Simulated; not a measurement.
# MgH2: a single-point run

Wanted: a converged single-point run for MgH2, and a check of what comes out. The structure is shown as the input types it. The cell is built on a prototype (fluorite) and needn't be the phase found in nature.

Program: an electronic-structure code. Level of theory: density functional or hybrid calculation with the settings of its input, plane waves (as first typed). These are calculated values, not measurements.

### Step 1. The structure to begin with

The structure is cubic, space group Fm-3m (No. 225). Conventional cell: a = 4.730 Å, b = 4.730 Å, c = 4.730 Å, α = 90.00°, β = 90.00°, γ = 90.00°. Mg (site symmetry m-3m) is surrounded by 8 H at 2.05 Å. Around H (site symmetry -43m) lie 4 Mg at 2.05 Å.

As a file:

```xyz
3
Lattice="0.0000 2.3650 2.3650 2.3650 0.0000 2.3650 2.3650 2.3650 0.0000" Properties=species:S:1:pos:R:3 pbc="T T T"
Mg    0.0000    0.0000    0.0000
H     1.1825    1.1825    1.1825
H     3.5474    3.5474    3.5474
```

### Step 2. The run

The input, input.yaml:

```yaml
crystal:
  lattice:
    - [0.0, 2.364961328, 2.364961328]
    - [2.364961328, 0.0, 2.364961328]
    - [2.364961328, 2.364961328, 0.0]
  atoms:
    - { symbol: Mg, position: [0.0, 0.0, 0.0] }
    - { symbol: H, position: [0.25, 0.25, 0.25] }
    - { symbol: H, position: [0.75, 0.75, 0.75] }
kpoints:
  mp_grid: { grid: [6, 6, 6] }
hamiltonian:
  xc: r2scan
scf:
  occupations: { method: fermi_dirac, width: 0.02 }
  n_extra_bands: 4
  max_iter: 88
output:
  forces: true
  stress: true
  eigenvalues: true
basis:
  ecutrho_ratio: 2
```

Run with:

```console
dft run input.yaml --threads 4 --pin off --max-ram 3686MiB --backend cpu --events-out ev --progress --plain --runs-dir out
```

What happens when this is run?

The run converged and reported no error, with warnings (cutoff below recommended). Its log warns: «basis.ecutrho_ratio = 2 (ecutrho = 1000 eV) is below the records' recommended 2000 eV»

Look at the input: basis.ecutrho_ratio is 2. The density cutoff must be at least four times the energy cutoff of the waves.

The test: delete basis.ecutrho_ratio (the default then holds).

The run behind this (3 atoms in its input) took 0.49 s on 4 threads (processor not recorded). The program was a development build.
